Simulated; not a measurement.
**InClF2 (SMILES [F][In]([F])[Cl]): CAM-B3LYP/def2-SVP (core potential)**

Aim: the electronic atomisation energy of InClF2 at CAM-B3LYP/def2-SVP (core potential), from 4 runs. 

Program for the calculation: unnamed code.

54 further runs of the same task are left out: 3 that didn't finish, 51 set aside as unsound or not needed.

## 1. The molecule

InClF2 has 4 atoms, charge 0, and is taken as a singlet. As SMILES, `[F][In]([F])[Cl]`. The coordinates come from a PBE0-D4/def2-TZVP relaxation.

Bond lengths: F1–In2 1.923 Å, In2–F3 1.923 Å, In2–Cl4 2.277 Å. Angles: F1–In2–F3 114.8°, F1–In2–Cl4 122.6°, F3–In2–Cl4 122.6°.

## 2. A single-point energy at CAM-B3LYP/def2-SVP (core potential)

Input file in.yaml:

```yaml
crystal:
  periodic: [false, false, false]
  atoms:
    - {symbol: F, position_ang: [0.588200, 0.614600, 1.749600]}
    - {symbol: In, position_ang: [0.046700, -0.040500, 0.025100]}
    - {symbol: F, position_ang: [0.831500, -1.720700, -0.482100]}
    - {symbol: Cl, position_ang: [-1.410900, 1.086300, -1.312800]}
basis:
  gaussian:
    orbitals: def2-SVP
total_charge: 0
hamiltonian:
  xc: {name: CAM-B3LYP}
accuracy: high
output: {orbitals: {seedname: orbitals}}
```

On the command line:

```bash
$ dft run in.yaml --threads 1 --pin off --max-ram 3480MiB --events-out events.jsonl --progress --plain --runs-dir runs
```

Output:

```text
Warning: RAYON_NUM_THREADS=1 ignored (pool sized by the plan → 1); use --threads N
Functional definition: CAM-B3LYP
  name "CAM-B3LYP"
  parameter alpha = 0.19
  parameter beta = 0.46
  parameter omega = 0.33/bohr
  parameter ac = 0.81
  exchange = (1 - alpha - beta)*b88_x + beta*b88_x_sr(omega) + alpha*exact_x + beta*exact_x_lr(omega)
  correlation = (1 - ac)*vwn5_c + ac*lyp_c
1486 factors; integrals over basis functions are off by at most 3.0e-9 eV
340 factors; integrals over basis functions are off by at most 1.4e-9 eV
mean field evaluation 1: about -23117.7383 eV, gradient 5.2e1 eV
mean field evaluation 2: about -23110.4450 eV, gradient 8.9e1 eV
mean field evaluation 4: about -23122.6713 eV, gradient 1.9e0 eV
mean field evaluation 8: about -23122.7330 eV, gradient 1.1e-1 eV
mean field evaluation 16: about -23122.7330 eV, gradient 4.7e-5 eV
mean field -23122.73303722 eV, -849.7447659665 hartree, gradient 5.2e-8 eV, S^2 0.000000; 0 other end points of the search recorded, 0 dependent functions left out
reference -23122.73305573 eV, -849.7447666469 hartree; 28, 28 occupied and 44, 44 virtual orbitals, 1486 factors
Total energy: -23122.73305573 eV, -849.7447666469 hartree
```

Wall time 5.4 s (1 thread of Arm Neoverse V2, shared host); peak memory 0.25 GiB.

## 3. The Cl atom

Input file input.yaml:

```yaml
crystal:
  periodic: [false, false, false]
  atoms:
    - {symbol: Cl, position_ang: [0.000000, 0.000000, 0.000000]}
basis:
  gaussian: {orbitals: def2-SVP}
magnetization: {spin_polarized: true, initial_magnetization: 1}
hamiltonian: {xc: {name: CAM-B3LYP}}
accuracy: high
```

Run the same way, it converges to -460.00469 Eh (log not shown).

## 4. The F atom at the same level

Input file molecule.yaml:

```yaml
crystal:
  periodic: [false, false, false]
  atoms:
    - {symbol: F, position_ang: [0.000000, 0.000000, 0.000000]}
basis:
  gaussian:
    orbitals: def2-SVP
accuracy: high
hamiltonian:
  xc: {name: CAM-B3LYP}
magnetization:
  spin_polarized: true
  initial_magnetization: 1
```

Run the same way, it converges to -99.61656 Eh (log not shown).

## 5. The In atom at the same level

Input file job.yaml:

```yaml
crystal:
  periodic: [false, false, false]
  atoms:
    - {symbol: In, position_ang: [0.000000, 0.000000, 0.000000]}
basis:
  gaussian:
    orbitals: def2-SVP
magnetization:
  spin_polarized: true
  initial_magnetization: 1
hamiltonian:
  xc: {name: CAM-B3LYP}
accuracy: high
```

Run the same way, it converges to -190.08766 Eh (log not shown).

## 6. What came out

At CAM-B3LYP/def2-SVP (core potential):

```
                     quantity          value
       molecule: total energy  -849.74477 Eh
        molecule: HOMO energy      -11.06 eV
        molecule: LUMO energy       -1.98 eV
      molecule: HOMO–LUMO gap        9.08 eV
        Cl atom: total energy  -460.00469 Eh
                Cl atom: ⟨S²⟩          0.752
         F atom: total energy   -99.61656 Eh
                 F atom: ⟨S²⟩          0.751
        In atom: total energy  -190.08766 Eh
                In atom: ⟨S²⟩          0.752
electronic atomisation energy      11.410 eV
```

**Reading.** Taking the molecule apart into free atoms costs 11.41 eV (263 kcal/mol), before zero-point energy and without spin-orbit coupling.
